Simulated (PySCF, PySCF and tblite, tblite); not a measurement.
# C₇H₉F₃O₂: telling isomers apart by computed NMR, part 3 of 4

PySCF and tblite. Atoms count from 0.

## (10) Shieldings, isomer B, conformer 2: PBE0/pcSseg-1

What the job is given:

```
{"job": {"xc": "PBE0", "basis": "pcSseg-1", "kind": "nmr", "pop": false}, "charge": 0, "multiplicity": 1}
C      2.365307    -1.346044     0.212682
O      1.551485    -0.365242     0.810314
C      0.748933     0.369870    -0.075776
C      0.327899     1.639111     0.614301
C     -0.876359     2.167664     0.451404
O     -1.848035     1.686736    -0.362360
C     -1.470429     0.625016    -1.206743
C     -0.523881    -0.385992    -0.547084
C     -1.212090    -1.120885     0.600663
F     -0.524982    -2.209162     0.977571
F     -2.420232    -1.581069     0.212273
F     -1.422807    -0.396425     1.696487
H      2.997804    -1.732083     1.008652
H      2.991695    -0.909821    -0.575430
H      1.779958    -2.170193    -0.207249
H      1.337705     0.611033    -0.982491
H      1.040170     2.068286     1.293971
H     -1.211289     3.052119     0.970137
H     -2.401117     0.142449    -1.516301
H     -0.968695     1.030882    -2.096449
H     -0.269961    -1.159309    -1.279044
```

Log:

```text
coarse grid: 18616 points
cycle   1  E = -720.9622863186  dE =  2.099e+00  |g| = 1.085e+00  |ddm| = 4.128e+00
cycle   2  E = -720.7592627398  dE =  2.030e-01  |g| = 1.591e+00  |ddm| = 1.899e+00
cycle   3  E = -721.1634454108  dE = -4.042e-01  |g| = 1.107e-01  |ddm| = 1.234e+00
cycle   4  E = -721.1652345036  dE = -1.789e-03  |g| = 6.041e-02  |ddm| = 1.245e-01
cycle   5  E = -721.1659639687  dE = -7.295e-04  |g| = 1.816e-02  |ddm| = 5.906e-02
cycle   6  E = -721.1660253174  dE = -6.135e-05  |g| = 6.406e-03  |ddm| = 1.974e-02
cycle   7  E = -721.1660337956  dE = -8.478e-06  |g| = 1.397e-03  |ddm| = 6.322e-03
final grid: 184032 points
cycle   8  E = -721.2796522451  dE = -5.829e-05  |g| = 1.527e-02  |ddm| = 3.786e-02
cycle   9  E = -721.2795997908  dE =  5.245e-05  |g| = 2.324e-02  |ddm| = 2.647e-02
cycle  10  E = -721.2796939950  dE = -9.420e-05  |g| = 1.752e-03  |ddm| = 1.702e-02
cycle  11  E = -721.2796946599  dE = -6.649e-07  |g| = 4.848e-04  |ddm| = 1.944e-03
cycle  12  E = -721.2796946999  dE = -3.998e-08  |g| = 2.356e-04  |ddm| = 6.191e-04
cycle  13  E = -721.2796947123  dE = -1.239e-08  |g| = 3.781e-05  |ddm| = 2.468e-04
cycle  14  E = -721.2796947125  dE = -2.346e-10  |g| = 1.425e-05  |ddm| = 4.083e-05
converged SCF energy = -721.2796947125

GIAO shielding tensors (ppm)
atom      isotropic    diamagn.    paramagn.     s11        s22        s33       span
  0 C      127.563     244.743    -117.179     92.434    106.262    183.994     91.561
  1 O      297.858     396.819     -98.961    274.549    284.325    334.700     60.151
  2 C      111.062     244.521    -133.459     81.654     94.082    157.450     75.795
  3 C       78.255     255.928    -177.673    -15.485     99.735    150.515    166.000
  4 C       34.595     248.666    -214.071    -64.005     60.189    107.602    171.607
  5 O      227.047     394.205    -167.159    116.569    228.679    335.892    219.323
  6 C      121.594     245.479    -123.885     96.774    106.812    161.197     64.423
  7 C      145.613     255.802    -110.189    124.515    135.127    177.198     52.683
  8 C       51.948     241.790    -189.843     47.842     52.187     55.813      7.970
  9 F      248.211     474.794    -226.584    160.095    243.673    340.864    180.769
 10 F      250.164     472.885    -222.721    160.162    245.915    344.416    184.254
 11 F      254.249     475.528    -221.279    177.089    261.234    324.423    147.335
 12 H       27.801      28.321      -0.520     23.928     24.761     34.715     10.787
 13 H       28.524      29.149      -0.625     24.520     26.077     34.974     10.454
 14 H       28.019      30.682      -2.663     23.176     27.362     33.520     10.343
 15 H       27.372      32.562      -5.190     23.825     27.484     30.806      6.981
 16 H       26.729      31.844      -5.115     24.569     26.842     28.776      4.207
 17 H       25.283      28.463      -3.180     21.970     26.026     27.852      5.883
 18 H       26.939      29.268      -2.329     22.959     26.631     31.228      8.268
 19 H       27.692      30.027      -2.335     22.673     27.033     33.370     10.697
 20 H       29.198      33.704      -4.505     26.861     27.942     32.792      5.930
```

Run time: 55 s. Hardware: 1 thread of Arm Neoverse V1, shared host; peak memory 1.2 GiB.

This run: HOMO -6.73 eV, LUMO 0.37 eV; dipole 3.46 D.

## (11) The ensemble, isomer B: properties at PBE0/pcSseg-1

What the job is given:

```
{"job": {"study": "conf", "smiles": "CO[C@@H]1C=COC[C@@H]1C(F)(F)F", "search": {"seed": 1660, "n_embed": 90, "ff_keep": 18, "window": 2.5, "nmax": 3, "temps": [250, 298.15, 350], "t_ref": 298.15, "order": 0.001}, "level": {"nmr": {"xc": "PBE0", "basis": "pcSseg-1"}}, "kind": "conf"}, "charge": 0, "multiplicity": 1}
C     -2.372708    -0.904695    -0.602949
O     -0.979941    -0.713728    -0.602131
C     -0.479538    -0.060134     0.551236
C     -0.832430     1.403856     0.616300
C      0.015336     2.337013     0.197171
O      1.239328     2.121096    -0.328897
C      1.545399     0.774374    -0.616632
C      1.054378    -0.157594     0.495490
C      1.533139    -1.579169     0.249534
F      2.851338    -1.688337     0.511859
F      1.373834    -2.006775    -1.002894
F      0.923307    -2.464900     1.049316
H     -2.911106     0.047912    -0.647381
H     -2.694624    -1.459431     0.286372
H     -2.592586    -1.487658    -1.494588
H     -0.856750    -0.574779     1.451474
H     -1.790166     1.680893     1.019565
H     -0.195755     3.394673     0.262170
H      1.060186     0.473564    -1.554415
H      2.630914     0.723905    -0.731031
H      1.469524     0.156859     1.458862
```

Log:

```text
conformer  sym    E(xTB)   E(DFT)   G(298.15 K)  weight  dipole/D
    1     C1      0.000    0.000    0.000   0.9946    2.719
    2     C1      2.354    2.961    3.085   0.0054    3.460

mean shielding (ppm) by class
class atoms           250 K   298.15 K      350 K
  0 C  0            129.657     129.65    129.637
  1 O  1            277.003    277.073    277.197
  2 C  2            116.892    116.872    116.837
  3 C  3             83.867     83.848     83.815
  4 C  4             31.199      31.21     31.231
  5 O  5            209.483    209.542    209.647
  6 C  6            124.113    124.105    124.089
  7 C  7            140.541    140.558    140.589
  8 C  8             51.862     51.862     51.863
  9 F  9,10,11      255.112    255.097    255.072
 10 H  12,13,14       28.11      28.11      28.11
 11 H  15            27.879     27.877     27.874
 12 H  16            26.354     26.355     26.357
 13 H  17            25.004     25.005     25.007
 14 H  18            27.259     27.258     27.256
 15 H  19            27.384     27.385     27.387
 16 H  20            29.358     29.357     29.356
```

The search (ETKDG and KDG, MMFF94s, GFN2-xTB) embedded 90 structures, kept 3 distinct ones after the force field and 3 after xTB; 2 were carried on (window 2.5 kcal/mol at the search's own energies). Energies: PBE0/pcSseg-1 with D3(BJ).

Conformer by conformer (298 K):

| no. | group | mirror pair | ΔE xTB | ΔE DFT | ΔG | weight (%) | μ (D) | C0–O1–C2–C7 (°) | A, B, C (GHz) |
| --- | --- | --- | --- | --- | --- | --- | --- | --- | --- |
| 1 | C1 | no | 0.00 | 0.00 | 0.00 | 99.5 | 2.72 | 170 | 1.27, 0.84, 0.61 |
| 2 | C1 | no | 2.35 | 2.96 | 3.08 | 0.5 | 3.46 | 78 | 1.17, 1.02, 0.70 |

Energies in kcal/mol. ΔG holds xTB vibrations and rotation, symmetry numbers and mirror pairs.

Weights (%) by temperature:

```csv
no.,250 K,298 K,350 K
1,99.8,99.5,98.9
2,0.2,0.5,1.1
```

How the weights hang on the way they are made:

```
                      scheme    1   2  mean μ (D)
             DFT free energy   99   1        2.72
DFT energy, symmetry counted   99   1        2.72
            DFT energy alone   99   1        2.72
xTB energy, symmetry counted   98   2        2.73
             xTB free energy   98   2        2.73
       lowest conformer only  100   0        2.72
               equal weights   50  50        3.09
```

Shifts against references run at the same level ($^{19}$F CFCl3 170.9, $^{13}$C TMS 186.9, $^{1}$H TMS 31.72, $^{17}$O H2O 336.1 ppm of shielding), by class of atoms, at 298 K:

```
        atoms                                                  environment  no. 1  no. 2  average
           C4                                 alkene carbon bearing oxygen  155.7  152.3    155.7
           C8                                                   CF3 carbon  135.1  135.0    135.1
           C3                β carbon of an enol-ether or enamine type C=C  103.0  108.7    103.1
           C2                                   allylic sp3 CH bonded to O   70.0   75.9     70.1
           C6                                          sp3 CH2 bonded to O   62.8   65.3     62.8
           C0                                    methyl carbon bonded to O   57.3   59.4     57.3
           C7                                             sp3 CH in a ring   46.4   41.3     46.4
          H17                  hydrogen on an alkene carbon bearing oxygen   6.71   6.43     6.71
          H16  hydrogen on a β carbon of an enol-ether or enamine type C=C   5.36   4.99     5.36
          H18                           hydrogen on an sp3 CH2 bonded to O   4.46   4.78     4.46
          H19                           hydrogen on an sp3 CH2 bonded to O   4.33   4.02     4.33
          H15                    hydrogen on an allylic sp3 CH bonded to O   3.84   4.34     3.84
H12, H13, H14                      hydrogen on a methyl carbon bonded to O   3.61   3.60     3.61
          H20                              hydrogen on an sp3 CH in a ring   2.36   2.52     2.36
           O5                                                 ether oxygen  126.6  109.0    126.5
           O1                                                 ether oxygen   59.1   38.2     59.0
 F9, F10, F11                                      fluorine of a CF3 group  -84.2  -79.9    -84.2
```

Effective distances for nuclear Overhauser effects, ⟨r⁻⁶⟩^(−1/6) over all pairs of two classes (Å): H18···H19 1.79; H15···H20 2.44; H16···H17 2.46; H15···H16 2.48; H19···H20 2.54; H12···H15 2.69; H12···H16 2.99; H18···H20 3.05.

## (12) Shieldings, isomer B, conformer 1: LDA/pcSseg-1 in tetrahydrofuran

What the job is given:

```
{"job": {"xc": "LDA", "basis": "pcSseg-1", "solvent": "tetrahydrofuran", "kind": "nmr", "pop": false}, "charge": 0, "multiplicity": 1}
C     -2.379203    -0.846495    -0.650234
O     -0.974975    -0.712793    -0.587888
C     -0.469478    -0.090287     0.581605
C     -0.838489     1.374992     0.672631
C     -0.023579     2.314315     0.198830
O      1.168235     2.086792    -0.394852
C      1.519032     0.738525    -0.659268
C      1.064877    -0.168007     0.493954
C      1.574276    -1.585749     0.287952
F      2.896190    -1.629330     0.529399
F      1.393391    -2.042899    -0.949393
F      0.992036    -2.442651     1.133411
H     -2.876048     0.131805    -0.695859
H     -2.764461    -1.402635     0.215390
H     -2.599300    -1.403324    -1.562598
H     -0.826146    -0.629956     1.476143
H     -1.775271     1.643795     1.140309
H     -0.233893     3.377944     0.268050
H      1.042001     0.405543    -1.591812
H      2.607040     0.712246    -0.775051
H      1.494842     0.185112     1.437711
```

Log:

```text
coarse grid: 18616 points
cycle   1  E = -716.2965938995  dE =  1.728e+00  |g| = 1.119e+00  |ddm| = 4.200e+00
cycle   2  E = -715.7535473814  dE =  5.430e-01  |g| = 2.122e+00  |ddm| = 2.664e+00
cycle   3  E = -716.5094375425  dE = -7.559e-01  |g| = 2.156e-01  |ddm| = 1.966e+00
cycle   4  E = -716.5168519908  dE = -7.414e-03  |g| = 1.124e-01  |ddm| = 2.504e-01
cycle   5  E = -716.5190736525  dE = -2.222e-03  |g| = 4.156e-02  |ddm| = 1.096e-01
cycle   6  E = -716.5194063521  dE = -3.327e-04  |g| = 1.636e-02  |ddm| = 4.497e-02
cycle   7  E = -716.5194622594  dE = -5.591e-05  |g| = 4.569e-03  |ddm| = 1.586e-02
cycle   8  E = -716.5194662210  dE = -3.962e-06  |g| = 8.914e-04  |ddm| = 4.295e-03
final grid: 184032 points
cycle   9  E = -716.6331428655  dE = -9.953e-05  |g| = 7.341e-03  |ddm| = 4.492e-02
cycle  10  E = -716.6331219236  dE =  2.094e-05  |g| = 1.298e-02  |ddm| = 1.490e-02
cycle  11  E = -716.6331528477  dE = -3.092e-05  |g| = 1.852e-03  |ddm| = 1.001e-02
cycle  12  E = -716.6331535058  dE = -6.580e-07  |g| = 5.266e-04  |ddm| = 1.926e-03
cycle  13  E = -716.6331535461  dE = -4.037e-08  |g| = 2.853e-04  |ddm| = 6.026e-04
cycle  14  E = -716.6331535645  dE = -1.835e-08  |g| = 3.962e-05  |ddm| = 2.631e-04
cycle  15  E = -716.6331535647  dE = -2.701e-10  |g| = 1.792e-05  |ddm| = 4.751e-05
converged SCF energy = -716.6331535647

GIAO shielding tensors (ppm)
atom      isotropic    diamagn.    paramagn.     s11        s22        s33       span
  0 C      123.469     245.187    -121.718     86.062    101.112    183.233     97.171
  1 O      266.590     401.836    -135.246    191.284    265.125    343.362    152.079
  2 C      108.380     246.969    -138.589     77.825     86.578    160.736     82.910
  3 C       75.281     259.047    -183.766    -29.038     90.876    164.007    193.045
  4 C       23.896     250.295    -226.399    -80.485     47.082    105.091    185.575
  5 O      191.372     396.170    -204.798     62.893    192.467    318.756    255.863
  6 C      115.986     248.737    -132.751     85.700     97.643    164.613     78.913
  7 C      132.595     256.571    -123.976    116.035    133.327    148.424     32.389
  8 C       38.337     245.085    -206.748     33.283     40.315     41.412      8.129
  9 F      232.518     471.458    -238.941    141.892    229.223    326.437    184.545
 10 F      240.937     476.218    -235.281    161.172    262.654    298.986    137.815
 11 F      241.763     475.594    -233.831    156.667    250.969    317.653    160.986
 12 H       27.144      29.181      -2.036     22.531     25.210     33.692     11.161
 13 H       27.734      28.638      -0.903     23.410     25.189     34.604     11.194
 14 H       27.135      28.301      -1.166     22.831     24.606     33.968     11.137
 15 H       26.912      32.343      -5.430     23.581     26.610     30.546      6.965
 16 H       25.463      31.649      -6.187     23.244     24.920     28.225      4.980
 17 H       24.196      27.687      -3.491     20.920     24.947     26.722      5.802
 18 H       26.519      30.867      -4.348     22.641     27.524     29.393      6.752
 19 H       26.530      28.836      -2.305     21.420     28.089     30.082      8.663
 20 H       28.530      32.124      -3.595     24.883     28.082     32.624      7.741
```

Wall time 29 s (1 thread of Arm Neoverse V1, shared host); peak memory 1.1 GiB.

In short: HOMO -5.72 eV, LUMO -0.86 eV; dipole 2.87 D.

## (13) Single-point energy, isomer B, conformer 1: CAM-B3LYP/def2-SVP in tetrahydrofuran

The job, as its differences from that of step 12:

```diff
@@ -1,2 +1,2 @@
-{"job": {"xc": "LDA", "basis": "pcSseg-1", "solvent": "tetrahydrofuran", "kind": "nmr", "pop": false}, "charge": 0, "multiplicity": 1}
+{"job": {"xc": "CAM-B3LYP", "basis": "def2-SVP", "solvent": "tetrahydrofuran", "kind": "sp"}, "charge": 0, "multiplicity": 1}
 C     -2.379203    -0.846495    -0.650234
```

Log:

```text
coarse grid: 18616 points
cycle   1  E = -720.9349314984  dE =  2.262e+00  |g| = 1.167e+00  |ddm| = 4.851e+00
cycle   2  E = -720.8506790952  dE =  8.425e-02  |g| = 1.424e+00  |ddm| = 2.130e+00
cycle   3  E = -721.1840765766  dE = -3.334e-01  |g| = 7.966e-02  |ddm| = 1.184e+00
cycle   4  E = -721.1849885357  dE = -9.120e-04  |g| = 4.400e-02  |ddm| = 9.921e-02
cycle   5  E = -721.1853995241  dE = -4.110e-04  |g| = 1.318e-02  |ddm| = 4.917e-02
cycle   6  E = -721.1854324981  dE = -3.297e-05  |g| = 3.482e-03  |ddm| = 1.299e-02
cycle   7  E = -721.1854349877  dE = -2.490e-06  |g| = 5.981e-04  |ddm| = 3.657e-03
final grid: 184032 points
cycle   8  E = -721.3141857605  dE = -5.587e-05  |g| = 5.518e-03  |ddm| = 3.036e-02
cycle   9  E = -721.3141850167  dE =  7.438e-07  |g| = 6.212e-03  |ddm| = 1.046e-02
cycle  10  E = -721.3141916972  dE = -6.680e-06  |g| = 5.211e-04  |ddm| = 5.010e-03
cycle  11  E = -721.3141917457  dE = -4.859e-08  |g| = 2.499e-04  |ddm| = 7.215e-04
cycle  12  E = -721.3141917581  dE = -1.235e-08  |g| = 6.719e-05  |ddm| = 2.980e-04
cycle  13  E = -721.3141917590  dE = -9.131e-10  |g| = 1.294e-05  |ddm| = 6.568e-05
converged SCF energy = -721.3141917590
```

Run time: 26 s. Hardware: 1 thread of Arm Neoverse V1, shared host; peak memory 1 GiB.

In short: HOMO -8.00 eV, LUMO 1.78 eV; dipole 2.97 D.

## (14) Shieldings, isomer B, conformer 2: LDA/pcSseg-1 in tetrahydrofuran

What the job is given:

```
{"job": {"xc": "LDA", "basis": "pcSseg-1", "solvent": "tetrahydrofuran", "kind": "nmr", "pop": false}, "charge": 0, "multiplicity": 1}
C      2.352058    -1.363563     0.209381
O      1.566917    -0.346908     0.796115
C      0.752722     0.401290    -0.071665
C      0.321543     1.653307     0.647192
C     -0.876330     2.190222     0.455322
O     -1.810806     1.714562    -0.405406
C     -1.471974     0.609854    -1.220011
C     -0.510937    -0.375574    -0.537099
C     -1.198320    -1.125865     0.602111
F     -0.495707    -2.208226     0.955999
F     -2.400344    -1.571148     0.191520
F     -1.400465    -0.398581     1.695512
H      2.993023    -1.755502     1.000673
H      2.978280    -0.964998    -0.601276
H      1.731999    -2.177975    -0.186238
H      1.325737     0.663933    -0.983642
H      1.016573     2.062952     1.365458
H     -1.232089     3.074376     0.974282
H     -2.412834     0.109550    -1.472933
H     -1.003062     0.969181    -2.149092
H     -0.234904    -1.143945    -1.266678
```

Log:

```text
coarse grid: 18616 points
cycle   1  E = -716.2955730766  dE =  1.732e+00  |g| = 1.117e+00  |ddm| = 4.210e+00
cycle   2  E = -715.7872841019  dE =  5.083e-01  |g| = 2.083e+00  |ddm| = 2.805e+00
cycle   3  E = -716.5059519623  dE = -7.187e-01  |g| = 2.227e-01  |ddm| = 2.043e+00
cycle   4  E = -716.5143414149  dE = -8.389e-03  |g| = 1.066e-01  |ddm| = 2.573e-01
cycle   5  E = -716.5163435216  dE = -2.002e-03  |g| = 4.358e-02  |ddm| = 1.115e-01
cycle   6  E = -716.5167355339  dE = -3.920e-04  |g| = 1.438e-02  |ddm| = 4.819e-02
cycle   7  E = -716.5167779015  dE = -4.237e-05  |g| = 4.337e-03  |ddm| = 1.522e-02
cycle   8  E = -716.5167813921  dE = -3.491e-06  |g| = 6.911e-04  |ddm| = 4.053e-03
final grid: 184032 points
cycle   9  E = -716.6306751183  dE = -9.406e-05  |g| = 6.597e-03  |ddm| = 4.254e-02
cycle  10  E = -716.6306571489  dE =  1.797e-05  |g| = 1.190e-02  |ddm| = 1.258e-02
cycle  11  E = -716.6306831767  dE = -2.603e-05  |g| = 1.666e-03  |ddm| = 8.832e-03
cycle  12  E = -716.6306837085  dE = -5.319e-07  |g| = 4.884e-04  |ddm| = 1.859e-03
cycle  13  E = -716.6306837391  dE = -3.059e-08  |g| = 2.963e-04  |ddm| = 6.202e-04
cycle  14  E = -716.6306837594  dE = -2.027e-08  |g| = 3.960e-05  |ddm| = 2.887e-04
cycle  15  E = -716.6306837597  dE = -2.517e-10  |g| = 1.881e-05  |ddm| = 4.806e-05
converged SCF energy = -716.6306837597

GIAO shielding tensors (ppm)
atom      isotropic    diamagn.    paramagn.     s11        s22        s33       span
  0 C      121.173     246.730    -125.557     82.691     96.830    183.998    101.307
  1 O      293.754     397.905    -104.152    266.697    276.104    338.461     71.764
  2 C      101.734     245.951    -144.217     70.795     83.705    150.703     79.907
  3 C       71.348     257.459    -186.111    -21.220     91.653    143.610    164.830
  4 C       27.793     250.571    -222.778    -67.262     51.916     98.725    165.987
  5 O      209.952     395.848    -185.896     91.159    204.544    334.153    242.994
  6 C      112.531     247.364    -134.833     85.258     94.974    157.362     72.104
  7 C      138.924     258.404    -119.481    113.457    126.699    176.616     63.159
  8 C       38.733     244.977    -206.245     34.265     39.881     42.051      7.786
  9 F      231.633     475.283    -243.650    144.938    233.494    316.468    171.529
 10 F      230.725     473.303    -242.577    144.768    228.767    318.640    173.872
 11 F      238.952     476.545    -237.594    165.330    252.598    298.928    133.598
 12 H       27.093      27.993      -0.900     23.359     24.057     33.863     10.504
 13 H       27.644      28.627      -0.983     23.602     25.182     34.148     10.546
 14 H       27.139      30.519      -3.380     22.214     26.539     32.664     10.450
 15 H       26.325      31.827      -5.502     22.889     26.233     29.852      6.962
 16 H       26.085      31.403      -5.319     24.225     25.908     28.121      3.896
 17 H       24.523      27.759      -3.236     21.205     25.230     27.134      5.929
 18 H       26.047      29.142      -3.095     22.081     26.205     29.854      7.774
 19 H       26.631      29.398      -2.767     21.626     26.017     32.251     10.624
 20 H       28.098      33.389      -5.290     25.802     27.029     31.465      5.664
```

It took 29 s on 1 thread of Arm Neoverse V1, shared host; peak memory 1.1 GiB.

Key values: HOMO -5.56 eV, LUMO -0.70 eV; dipole 3.98 D.

## (15) Single-point energy, isomer B, conformer 2: CAM-B3LYP/def2-SVP in tetrahydrofuran

The job, as its differences from that of step 14:

```diff
@@ -1,2 +1,2 @@
-{"job": {"xc": "LDA", "basis": "pcSseg-1", "solvent": "tetrahydrofuran", "kind": "nmr", "pop": false}, "charge": 0, "multiplicity": 1}
+{"job": {"xc": "CAM-B3LYP", "basis": "def2-SVP", "solvent": "tetrahydrofuran", "kind": "sp"}, "charge": 0, "multiplicity": 1}
 C      2.352058    -1.363563     0.209381
```

Log:

```text
coarse grid: 18616 points
cycle   1  E = -720.9324732890  dE =  2.267e+00  |g| = 1.165e+00  |ddm| = 4.893e+00
cycle   2  E = -720.8500574906  dE =  8.242e-02  |g| = 1.419e+00  |ddm| = 2.291e+00
cycle   3  E = -721.1804687999  dE = -3.304e-01  |g| = 8.159e-02  |ddm| = 1.288e+00
cycle   4  E = -721.1814985226  dE = -1.030e-03  |g| = 4.170e-02  |ddm| = 1.053e-01
cycle   5  E = -721.1818743683  dE = -3.758e-04  |g| = 1.232e-02  |ddm| = 4.812e-02
cycle   6  E = -721.1819036610  dE = -2.929e-05  |g| = 3.670e-03  |ddm| = 1.307e-02
cycle   7  E = -721.1819063482  dE = -2.687e-06  |g| = 6.016e-04  |ddm| = 3.853e-03
final grid: 184032 points
cycle   8  E = -721.3110028802  dE = -5.508e-05  |g| = 5.474e-03  |ddm| = 3.046e-02
cycle   9  E = -721.3110018963  dE =  9.839e-07  |g| = 6.270e-03  |ddm| = 1.019e-02
cycle  10  E = -721.3110087068  dE = -6.811e-06  |g| = 4.784e-04  |ddm| = 5.209e-03
cycle  11  E = -721.3110087483  dE = -4.148e-08  |g| = 2.310e-04  |ddm| = 7.420e-04
cycle  12  E = -721.3110087588  dE = -1.050e-08  |g| = 6.418e-05  |ddm| = 2.966e-04
cycle  13  E = -721.3110087596  dE = -8.204e-10  |g| = 1.220e-05  |ddm| = 6.215e-05
converged SCF energy = -721.3110087596
```

It took 26 s on 1 thread of Arm Neoverse V1, shared host; peak memory 1 GiB.

Key values: HOMO -7.79 eV, LUMO 1.89 eV; dipole 3.90 D.

(Part 3 of 4 ends here.)
